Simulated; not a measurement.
# doublet GaH2F+ at 5 levels

Wanted: a comparison of 5 runs (U-wB97M-V/STO-3G, UB3LYP/STO-3G, UBHLYP/STO-3G, UCCSD(T)/STO-3G, FCI/STO-3G) of doublet GaH2F+. 

The results are computed with an electronic-structure code.

84 further runs of the same task are left out: 38 that didn't finish, 46 set aside as unsound or not needed.

## (1) The system as given

GaH2F+ has 4 atoms, charge +1, and is taken as a doublet. SMILES of the parent species: `[H][Ga]([H])[F]`. Geometry: a GFN2-xTB relaxation, a rough one for these elements and not checked as a minimum. That shape belongs to the parent species and isn't relaxed for this state.

Bond lengths: Ga1–F4 1.732 Å, Ga1–H2 1.543 Å, Ga1–H3 1.543 Å. Angles: H2–Ga1–F4 115.6°, H3–Ga1–F4 115.6°, H2–Ga1–H3 128.8°.

## (2) The energy at U-wB97M-V/STO-3G (run 1)

The input, molecule.yaml:

```yaml
basis:
  gaussian:
    orbitals: STO-3G
crystal:
  periodic: [false, false, false]
  atoms:
    - {symbol: Ga, position_ang: [0.051230, 0.085260, 0.000790]}
    - {symbol: H, position_ang: [1.586900, -0.059960, 0.013870]}
    - {symbol: H, position_ang: [-0.797470, 1.373580, -0.018980]}
    - {symbol: F, position_ang: [-0.840670, -1.398880, 0.004310]}
total_charge: 1
magnetization:
  spin_polarized: true
  initial_magnetization: 1
hamiltonian:
  xc: {name: wB97M-V}
accuracy: high
```

Run with:

```console
dft run molecule.yaml --threads 1 --pin off --max-ram 2610MiB --events-out events.jsonl --progress --plain --runs-dir runs
```

Log (excerpt; [...] marks lines left out):

```text
Warning: RAYON_NUM_THREADS=1 ignored (pool sized by the plan → 1); use --threads N
Functional definition: wB97M-V
  name "wB97M-V"
[...]
  gx(w, u) = 1 - cx + cx01*u + cx10*w
  gss(w, u) = css00 + css04*u^4 + css10*w + css20*w^2 + css43*w^4*u^3
  gos(w, u) = cos00 + cos10*w + (cos20 + cos21*u)*w^2 + (cos60 + cos61*u)*w^6
[...]
      + integral(e_c_pw_mod_opposite_spin*gos(b97_w_opposite, b97_u_opposite)) + vv10(b, c)
360 factors; integrals over basis functions are off by at most 7.2e-9 eV
116 factors; integrals over basis functions are off by at most 1.5e-9 eV
[...]
mean field -54467.67975597 eV, -2001.6503115127 hartree, gradient 4.5e-8 eV, S^2 0.751337; 6 other end points of the search recorded, 0 dependent functions left out
reference -54467.67975830 eV, -2001.6503115981 hartree; 21, 20 occupied and 4, 5 virtual orbitals, 360 factors
Total energy: -54467.67975830 eV, -2001.6503115981 hartree
```

It took 50 s on 1 thread of Arm Neoverse V1, shared host; peak memory 0.46 GiB.

## (3) The energy at UB3LYP/STO-3G (run 2)

The input, molecule.yaml:

```yaml
basis:
  gaussian: {orbitals: STO-3G}
crystal:
  periodic: [false, false, false]
  atoms:
    - symbol: Ga
      position_ang: [0.051230, 0.085260, 0.000790]
    - symbol: H
      position_ang: [1.586900, -0.059960, 0.013870]
    - symbol: H
      position_ang: [-0.797470, 1.373580, -0.018980]
    - symbol: F
      position_ang: [-0.840670, -1.398880, 0.004310]
total_charge: 1
magnetization: {spin_polarized: true, initial_magnetization: 1}
hamiltonian: {xc: {name: B3LYP}}
accuracy: high
```

Run with:

```console
dft run molecule.yaml --threads 1 --pin off --max-ram 2610MiB --events-out events.jsonl --progress --plain --runs-dir runs
```

Log:

```text
Warning: RAYON_NUM_THREADS=1 ignored (pool sized by the plan → 1); use --threads N
Functional definition: B3LYP
  name "B3LYP"
  parameter a0 = 0.2
  parameter ax = 0.72
  parameter ac = 0.81
  exchange = (1 - a0 - ax)*slater_x + ax*b88_x + a0*exact_x
  correlation = (1 - ac)*vwn_rpa_c + ac*lyp_c
360 factors; integrals over basis functions are off by at most 7.2e-9 eV
mean field evaluation 1: about -53926.2351 eV, gradient 3.1e2 eV
mean field evaluation 2: about -54193.1181 eV, gradient 7.4e1 eV
mean field evaluation 4: about -54202.9806 eV, gradient 1.2e2 eV
mean field evaluation 8: about -54457.2450 eV, gradient 2.9e1 eV
mean field evaluation 16: about -54465.1921 eV, gradient 1.4e-4 eV
mean field evaluation 32: about -54464.5870 eV, gradient 5.9e0 eV
mean field -54465.19206714 eV, -2001.5588906343 hartree, gradient 2.3e-8 eV, S^2 0.751387; 6 other end points of the search recorded, 0 dependent functions left out
reference -54465.19209164 eV, -2001.5588915347 hartree; 21, 20 occupied and 4, 5 virtual orbitals, 360 factors
Total energy: -54465.19209164 eV, -2001.5588915347 hartree
```

Wall time 3.6 s (1 thread of Arm Neoverse V1, shared host); peak memory 0.13 GiB.

Runs 3 to 4 aren't shown in full; the table further down has their settings and results.

## (4) The energy at FCI/STO-3G (run 5)

The input, input.yaml:

```yaml
crystal:
  periodic: [false, false, false]
  atoms:
    - {symbol: Ga, position_ang: [0.051230, 0.085260, 0.000790]}
    - {symbol: H, position_ang: [1.586900, -0.059960, 0.013870]}
    - {symbol: H, position_ang: [-0.797470, 1.373580, -0.018980]}
    - {symbol: F, position_ang: [-0.840670, -1.398880, 0.004310]}
basis:
  gaussian: {orbitals: STO-3G}
accuracy: high
total_charge: 1
correlation: {method: fci, frozen_orbitals: {F: 1, Ga: 9, H: 0}}
magnetization: {spin_polarized: true, initial_magnetization: 1}
```

Run with:

```console
dft run input.yaml --threads 1 --pin off --max-ram 2610MiB --events-out events.jsonl --progress --plain --runs-dir runs
```

Log (excerpt; [...] marks lines left out):

```text
Warning: RAYON_NUM_THREADS=1 ignored (pool sized by the plan → 1); use --threads N
Functional definition: HF
  name "HF"
[...]
360 factors; integrals over basis functions are off by at most 7.2e-9 eV
[...]
mean field -54420.58649302 eV, -1999.9196660202 hartree, gradient 2.1e-8 eV, S^2 0.750574; 10 other end points of the search recorded, 0 dependent functions left out
10 core orbitals not correlated: weight in the atoms' cores, before any rotation towards them, 0.999 or more for the frozen orbitals, at most 0.000 for the correlated occupied ones
reference -54420.58195470 eV, -1999.9194992398 hartree; 11, 10 occupied and 4, 5 virtual orbitals, 360 factors
state -54423.33382806 eV, -2000.0206287207 hartree
Total energy: -54423.33382806 eV, -2000.0206287207 hartree
```

It took 2.2 min on 1 thread of Arm Neoverse V1, shared host; peak memory 0.71 GiB.

## (5) All runs side by side

| run | level | frozen core orbitals | energy (Eh) | ⟨S²⟩ | wall time |
| --- | --- | --- | --- | --- | --- |
| 1 | U-wB97M-V/STO-3G | – | -2001.650312 | 0.751 | 50 s |
| 2 | UB3LYP/STO-3G | – | -2001.558892 | 0.751 | 3.6 s |
| 3 | UBHLYP/STO-3G | – | -2001.586185 | 0.751 | 5.4 s |
| 4 | UCCSD(T)/STO-3G | 10 | -2000.019338 | 0.751 | 2.1 s |
| 5 | FCI/STO-3G | 10 | -2000.020629 | – | 2.2 min |

## (6) Outcome

| quantity | value |
| --- | --- |
| run 5: total energy | -2000.02063 Eh |
| run 5: correlation energy (10 core orbitals frozen) | -101.1 mEh |

**Reading.** Against full CI in this basis: UCCSD(T) +1.3 mEh. Totals of different functionals can't be ranked against each other. In runs 1, 2, 3, 4, 5 the basis is minimal, so the values are rough. All runs together took 3.2 min, the longest 2.2 min.
